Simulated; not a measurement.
# VAs2: from a guess to a relaxed structure, part 2 of 2

The task: take a trial cell of VAs2 to zero force and stress.

DFT PBE, scalar-relativistic, plane waves, PAW. The steps go on from the part before.

### 4 Full relaxation

The end of the coarse run is made exact in the group found at a tolerance of 0.06 Å and reduced to its primitive cell.

input.yaml

```yaml
crystal:
  lattice:
    - [3.1369364112, 0.0, 0.0]
    - [0.0, 3.1369364112, 0.0]
    - [0.0, 0.0, 5.3494083294]
  atoms:
    - { symbol: V, position: [0.0, 0.0, 0.0], spin: 0.61 }
    - { symbol: As, position: [0.5, 0.5, 0.259849904] }
    - { symbol: As, position: [0.5, 0.5, 0.740150096] }
basis:
  ecutwfc: 420
kpoints:
  mp_grid: { grid: [14, 14, 10] }
hamiltonian:
  xc: pbe
scf:
  occupations: { method: gaussian, width: 0.1 }
output:
  forces: true
  stress: true
  eigenvalues: true
  populations: true
magnetization:
  spin_polarized: true
relax:
  adjacent_minimum: "off"
  f_tol: 0.01
  max_steps: 80
  cell: { stress_tol: 0.05 }
```

The run is started by

```sh
> dft run input.yaml --threads 1 --pin off --max-ram 2560MiB --backend cpu --events-out ev --progress --plain --runs-dir out
```

The program printed (excerpt; [...] marks lines left out):

```text
Warning: RAYON_NUM_THREADS=1 ignored (pool sized by the plan → 1); use --threads N
[...]
Pseudopotentials: kind: paw
Pseudopotential: V, paw, valence charge 13, recommended cutoff 420 eV (normal), V.paw
Pseudopotential: As, paw, valence charge 15, recommended cutoff 420 eV (normal), As.paw
Functional definition: PBE
[...]
Crystal: 3 atoms, lattice volume = 52.640 Å³
Basis set: ecut = 420 eV, 1049 PW (Γ), exchange–correlation on 48×48×72 points (8 copies of the dense FFT grid, shifted against one another)
Bands: 27, of which v1, the nominal top of the filled ones, is band 22 counted from 1 (21 counted from 0)
Symmetry: 16 space group operations
Space group: P4/mmm (ITA 123), of the structure as read, at distance tolerance 3.7e-5 Å
Magnetic group: BNS 123.339 (UNI 999), of the structure as read, at distance tolerance 3.7e-5 Å
k-points: 216 of 1960
[...]
Starting moments: Σ|m| = 0.61 μB on 1 of 3 sites
[...]
  P = ⅓ Tr σ = -0.0011 GPa (-0.011 kbar)
--- Band table (eV; the first three rows and the last of 432) ---
[...]
--- Relaxed structure (3 steps of the walk, 3 accepted, 1 SCFs on fresh bases) ---
  F+E_penalty+E_count = -12625.14347415 eV   max|allowed force component| = 4.731e-3 eV/Å   (the final SCF, on the basis selected at the relaxed cell)
  cell:  # Å, volume = 52.5083 Å³
    - [3.1297267316448827, 1.7631606044750978e-34, 1.5314309250297992e-33]
    - [9.571443281436245e-35, 3.1297267316448827, -1.0075203454143417e-34]
    - [2.6802694582357854e-33, -1.7181214475870419e-34, 5.360626114025051]
  atoms:
    - { symbol: V, position: [3.2024657620855057e-34, 3.5469889014928137e-84, 5.6254175280775035e-37] }
    - { symbol: As, position: [0.5000000000000001, 0.5000000000000001, 0.26025134286685847] }
    - { symbol: As, position: [0.5000000000000001, 0.5000000000000001, 0.7397486571331415] }
--- Löwdin populations: 3 sites ---
  site symbol       q [e]    m [muB]
     0      V     12.5394     0.5587
     1     As     15.1259    -0.0419
     2     As     15.1259    -0.0419
  spilling = 0.004857 (of n_electrons = 43.000000)
```

Run time: 2.8 min. Hardware: 1 thread of Arm Neoverse V1, shared host; peak memory 0.72 GiB.

Relaxation path:

```csv
step,E - E(step 1) (eV/cell),largest force component (eV/Å),pressure (GPa),volume (Å³)
1,0.0000,0.0172,-0.18,52.64
2,-0.0003,0.0249,0.08,52.43
3,-0.0005,0.0047,0.00,52.51
4,-0.0005,0.0047,0.00,52.51
```

Step 1 is the start. Step 4 repeats the geometry before it on a plane-wave basis chosen anew for that cell, so its energy need not be comparable with the rows above.

|  | before | after | change |
| --- | --- | --- | --- |
| a (Å) | 3.137 | 3.130 | -0.2 % |
| b (Å) | 3.137 | 3.130 | -0.2 % |
| c (Å) | 5.349 | 5.361 | +0.2 % |
| volume (Å³/atom) | 17.55 | 17.50 | -0.3 % |
| shortest distance (Å) | 2.569 | 2.570 | 0.0 % |
| space group (0.01 Å) | P4/mmm | P4/mmm | same |

The run keeps the 16 symmetry operations of the start, so it could not have lowered the symmetry.

By site:

```csv
atom,moment in the atom's sphere (μB),Löwdin electrons
V1,0.45,12.54
As2,-0.02,15.13
As3,-0.02,15.13
```

The Löwdin counts miss 0.21 of the 43 electrons, which the atomic orbitals do not span, so they are no charges.

### 5 Variant: xc pbesol, scf.algorithm density_mixing, ecutwfc left out

input.yaml

```yaml
crystal:
  lattice:
    - [3.1297267316, 0.0, 0.0]
    - [0.0, 3.1297267316, 0.0]
    - [0.0, 0.0, 5.360626114]
  atoms:
    - { symbol: V, position: [0.0, 0.0, 0.0], spin: 0.61 }
    - { symbol: As, position: [0.5, 0.5, 0.2602513429] }
    - { symbol: As, position: [0.5, 0.5, 0.7397486571] }
kpoints:
  mp_grid: { grid: [14, 14, 10] }
hamiltonian:
  xc: pbesol
scf:
  occupations: { method: gaussian, width: 0.1 }
  algorithm: density_mixing
output:
  forces: true
  eigenvalues: true
  stress: true
magnetization:
  spin_polarized: true
```

The run is started by

```sh
> dft run input.yaml --threads 1 --pin off --max-ram 2560MiB --backend cpu --events-out ev --progress --plain --runs-dir out
```

The program printed (excerpt; [...] marks lines left out):

```text
Warning: RAYON_NUM_THREADS=1 ignored (pool sized by the plan → 1); use --threads N
[...]
[... 3 set-up lines as earlier in the session ...]
Functional definition: PBEsol
[...]
Crystal: 3 atoms, lattice volume = 52.508 Å³
Basis set: ecut = 420 eV, 1033 PW (Γ), exchange–correlation on 48×48×72 points (8 copies of the dense FFT grid, shifted against one another)
Bands: 27, of which v1, the nominal top of the filled ones, is band 22 counted from 1 (21 counted from 0)
[... 2 set-up lines as earlier in the session ...]
Magnetic group: BNS 123.339 (UNI 999), of the structure as read, at distance tolerance 3.7e-5 Å
k-points: 216 of 1960
[...]
Starting moments: Σ|m| = 0.61 μB on 1 of 3 sites
[...]
SCF converged after 12 iterations
Magnetization: 0.4569 μB (21.7285 up, 21.2715 down)
Absolute magnetization: 0.5512 μB (∫|ρ↑−ρ↓|, with the PAW one-centre terms)
Spin contamination: 0.0166 ħ² per cell (⟨S²⟩ above its minimum at these occupations)
Per-site moments (μB) at R_I (Å): [(0.4116519321464128, 1.0791371356982555), (-0.016364756464427713, 1.0602924024385205), (-0.016364756464427695, 1.0602924024385205)]
Free energy (F): -12511.889786 eV
[...]
E sigma→0 (E₀):  -12511.885137 eV
Entropy (-TS):   -0.009298 eV (-3.099 meV/atom)
Fermi energy:    13.109337 eV
[...]
--- Forces (eV/Å), atoms counted from 1 ---
  atom   1  V      0.00000000     0.00000000     0.00000000
  atom   2  As    -0.00000000     0.00000000    -0.14501069
  atom   3  As     0.00000000     0.00000000     0.14501069
[...]
--- Stress (GPa, compression-positive) ---
       -4.951849       0.000000      -0.000000
        0.000000      -4.951849      -0.000000
       -0.000000      -0.000000      -4.879238
  P = ⅓ Tr σ = -4.9276 GPa (-49.276 kbar)
--- Band table (eV; the first three rows and the last of 432) ---
[...]
```

Run time: 43 s. Hardware: 1 thread of Arm Neoverse V1, shared host; peak memory 0.68 GiB.

```csv
run,ending,energy change,pressure (GPa),gap (eV),abs. moment (μB),force (eV/Å),cycles,time
step 4,converged,-,0.0,0.00,0.61,0.00,-,2.8 min
variant,converged,not comparable,-4.9,0.00,0.55,0.15,12,43 s
```

A change of functional puts the total energy on another scale; the pressure goes from 0.0 to -4.9 GPa, the absolute moment goes from 0.61 to 0.55 μB and the largest force goes from 0.00 to 0.15 eV/Å. At this fixed cell a lower pressure means that this functional prefers a smaller volume than the reference.

### 6 Results

This closing draws on all 2 parts. Changes of volume or cell count from the first structure of part 1.

| quantity | value |
| --- | --- |
| symmetry at the end (tolerance 0.05 Å) | space group P4/mmm (No. 123) |
| conventional cell | a = 3.130 Å, b = 3.130 Å, c = 5.361 Å, α = 90.00°, β = 90.00°, γ = 90.00° |
| volume | 17.50 Å³/atom |
| energy over the elements | -0.15 eV/atom |
| gap on the mesh | none (metal) |
| total moment | 0.49 μB/cell |

**Reading.** The space group P4/mmm (No. 123) is kept, and the volume per atom shrinks by 9.1 % from the first guess. It lies below the elements, which doesn't yet make it stable: competing phases were not computed in this session. No finished test with a distortion of lower symmetry is shown, so the end may be a saddle point. Other magnetic orders were not searched.
